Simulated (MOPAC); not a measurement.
# CH7ClSi2 (SMILES C[SiH2][SiH2]Cl): PM7

What is the vertical ionisation energy of CH7ClSi2 at PM7? 

The results are computed with MOPAC 23.2.5.

### 1 The system as given

CH7ClSi2 has 11 atoms, charge 0, and is taken as a singlet. SMILES: `C[SiH2][SiH2]Cl`. The shape was relaxed beforehand at PM7. This is one conformer, not always the lowest.

Bond lengths: C1–Si2 1.856 Å, Si2–Si3 2.195 Å, Si3–Cl4 2.040 Å, C1–H5 1.107 Å, C1–H6 1.109 Å, C1–H7 1.107 Å, Si2–H8 1.466 Å, Si2–H9 1.466 Å, Si3–H10 1.465 Å, Si3–H11 1.465 Å. Some angles: C1–Si2–Si3 113.2°, Si2–Si3–Cl4 107.5°, C1–Si2–H8 108.7°, C1–Si2–H9 108.7°, Si3–Si2–H8 109.3°, Si3–Si2–H9 109.3°, Si2–C1–H5 113.4°, Si2–C1–H6 110.8°, Si2–C1–H7 113.4°, Si2–Si3–H10 111.5°.

### 2 The harmonic vibrations at PM7

Contents of job.mop:

```
THERMO(200,600,200) FORCE PM7 AUX(PRECISION=6) THREADS=1
CH7ClSi2 charge 0

C     -0.657081 1     1.585149 1     0.260325 1
Si    -0.407517 1    -0.008147 1    -0.657780 1
Si     0.930449 1    -1.404763 1     0.380939 1
Cl     1.088388 1    -3.077209 1    -0.777051 1
H     -1.111794 1     1.450219 1     1.260426 1
H     -1.339993 1     2.257337 1    -0.297193 1
H      0.278482 1     2.157418 1     0.410218 1
H      0.142038 1     0.293714 1    -1.983256 1
H     -1.712728 1    -0.645606 1    -0.857922 1
H      2.262176 1    -0.826503 1     0.578894 1
H      0.403506 1    -1.776026 1     1.696836 1
```

Command:

```
$ mopac job.mop
```

job.out:

```text
MOPAC v23.2.5
PM7 CALCULATION RESULTS
[...]
           Empirical Formula: C H7 Si2 Cl  =    11 atoms
      MOLECULAR POINT GROUP   :   Cs
[...]
 DIPOLE           X         Y         Z       TOTAL
 POINT-CHG.    -2.967    -0.300     0.015     2.982
 HYBRID        -0.098     0.100    -0.003     0.140
 SUM           -3.065    -0.200     0.012     3.071
          GRADIENT NORM =   0.02290
[...]
          ZERO POINT ENERGY      43.545 KCAL/MOL
[...]
 FREQUENCY            49.45         C  1 -- Si 2         +26.4% (999.0%)      0.0%
[...]
 FREQUENCY           115.42         C  1 -- Si 2         +22.3% (338.7%)      0.6%
[...]
 FREQUENCY          2291.21         Si 3 -- H 10         +45.1% ( 66.8%)     98.2%
[...]
 FREQUENCY          2636.44         C  1 -- H  6         +67.3% ( 84.6%)     99.4%
[...]
 FREQUENCY          2643.92         C  1 -- H  5         +49.2% ( 72.3%)     97.5%
[...]
 FREQUENCY          2745.72         C  1 -- H  5         +34.5% ( 56.3%)     96.5%
[...]
   TEMP. (K)   PARTITION FUNCTION   H.O.F.    ENTHALPY  HEAT CAPACITY ENTROPY
                                   KCAL/MOL   CAL/MOLE    CAL/K/MOL  CAL/K/MOL
 298.00  VIB.     0.6309D+02                  2840.7171    19.6111    17.7687
         ROT.     0.2050D+06                   888.2803     2.9808    27.2863
         INT.     0.1294D+08                  3728.9974    22.5919    45.0550
         TRA.     0.1126D+28                  1480.4672     4.9680    40.0185
         TOT.                      -41.961    5209.4646    27.5599    85.0735
 200.00  VIB.     0.1331D+02                  1242.2737    12.8353    11.3545
         ROT.     0.1127D+06                   596.1613     2.9808    26.0976
[...]
           FORCE CONSTANT IN CARTESIAN COORDINATES (Millidynes/A)
    ATOM   CHEMICAL       X               Y               Z
   NUMBER   SYMBOL  FORCE CONSTANT  FORCE CONSTANT  FORCE CONSTANT
      1       C        5.139798        5.663557        5.766563
      2      Si        4.220904        3.662440        4.622200
      3      Si        3.851156        3.436886        4.304234
      4      Cl        3.110359        0.190342        0.166351
      5       H        1.165773        1.243320        2.759455
      6       H        1.047912        3.524072        0.548259
      7       H        1.181140        1.252004        2.735403
      8       H        0.565781        0.943844        2.039085
      9       H        0.575405        0.951723        2.021581
     10       H        0.494978        1.003322        2.034125
[...]
 * JOB ENDED NORMALLY *
[...]
```

Run time: 0.2 s. Hardware: 1 thread of Intel Xeon 6975P-C (Granite Rapids), shared host.

### 3 The doublet cation: a single-point energy at PM7

Contents of ch7clsi2.mop:

```
PM7 DOUBLET 1SCF DISP CHARGE=1 AUX(PRECISION=9) THREADS=1
energy of CH7ClSi2

C     -0.657081 1     1.585149 1     0.260325 1
Si    -0.407517 1    -0.008147 1    -0.657780 1
Si     0.930449 1    -1.404763 1     0.380939 1
Cl     1.088388 1    -3.077209 1    -0.777051 1
H     -1.111794 1     1.450219 1     1.260426 1
H     -1.339993 1     2.257337 1    -0.297193 1
H      0.278482 1     2.157418 1     0.410218 1
H      0.142038 1     0.293714 1    -1.983256 1
H     -1.712728 1    -0.645606 1    -0.857922 1
H      2.262176 1    -0.826503 1     0.578894 1
H      0.403506 1    -1.776026 1     1.696836 1
```

Command:

```
$ mopac ch7clsi2.mop
```

ch7clsi2.out, cut to the lines that bear on the results:

```text
MOPAC v23.2.5
PM7 CALCULATION RESULTS
[...]
           Empirical Formula: C H7 Si2 Cl  =    11 atoms
      MOLECULAR POINT GROUP   :   Cs
[...]
     SCF FIELD WAS ACHIEVED
[...]
                              SUM =        199.86947 KCAL/MOL = FINAL HEAT OF FORMATION
          TOTAL ENERGY            =       -677.59618 EV
          ELECTRONIC ENERGY       =      -2045.86432 EV
          CORE-CORE REPULSION     =       1368.26813 EV
          COSMO AREA              =        147.03 SQUARE ANGSTROMS
          COSMO VOLUME            =        143.65 CUBIC ANGSTROMS
          IONIZATION POTENTIAL    =         16.221182 EV
          ALPHA SOMO LUMO (EV)    =        -16.221 -6.022
          BETA  SOMO LUMO (EV)    =        -16.509-10.150
          NO. OF ALPHA ELECTRONS  =         13
          NO. OF BETA  ELECTRONS  =         12
          MOLECULAR WEIGHT        =        110.6903         POINT GROUP:  Cs
[...]
                             CARTESIAN COORDINATES
   1    C       -0.657081000     1.585149000     0.260325000
[...]
              NET ATOMIC CHARGES AND DIPOLE CONTRIBUTIONS
  ATOM NO.   TYPE          CHARGE      No. of ELECS.   s-Pop       p-Pop       d-Pop
    1          C          -0.589114        4.5891     1.05526     3.53386
    2         Si           0.180590        3.8194     0.91871     2.75624     0.14447
    3         Si           0.196345        3.8037     0.95272     2.71487     0.13606
    4         Cl           0.088613        6.9114     1.98333     4.92545     0.00260
    5          H           0.204587        0.7954     0.79541
    6          H           0.231627        0.7684     0.76837
    7          H           0.204625        0.7954     0.79538
    8          H           0.117812        0.8822     0.88219
    9          H           0.117894        0.8821     0.88211
   10          H           0.123499        0.8765     0.87650
   11          H           0.123522        0.8765     0.87648
 DIPOLE           X         Y         Z       TOTAL
 POINT-CHG.    -0.693     2.689     1.136     3.000
 HYBRID         0.068     0.160     0.243     0.299
 SUM           -0.625     2.849     1.379     3.226
[...]
                    (S**2)  =    0.754285
[...]
 * JOB ENDED NORMALLY *
[...]
```

Run time: 0.04 s. Hardware: 1 thread of Intel Xeon 6975P-C (Granite Rapids), shared host.

### 4 What came out

At PM7:

```
                                          quantity           value
                     run 2, PM7: heat of formation  -42.0 kcal/mol
            run 2, PM7: lowest harmonic wavenumber         49 cm⁻¹
           run 2, PM7: highest harmonic wavenumber       2746 cm⁻¹
                     run 2, PM7: zero-point energy    182.2 kJ/mol
                      doublet cation: total energy    -24.90120 Eh
        doublet cation: HOMO energy (over α and β)       -16.22 eV
                 doublet cation: dispersion energy    -1.82 kJ/mol
                 doublet cation: heat of formation  199.9 kcal/mol
                              doublet cation: ⟨S²⟩           0.754
vertical ionisation energy (to the doublet cation)       10.487 eV
```

What this shows: The vertical ionisation energy comes to 10.49 eV (242 kcal/mol). All 27 modes (run 2, PM7) are real, so the shape is a minimum at this level.
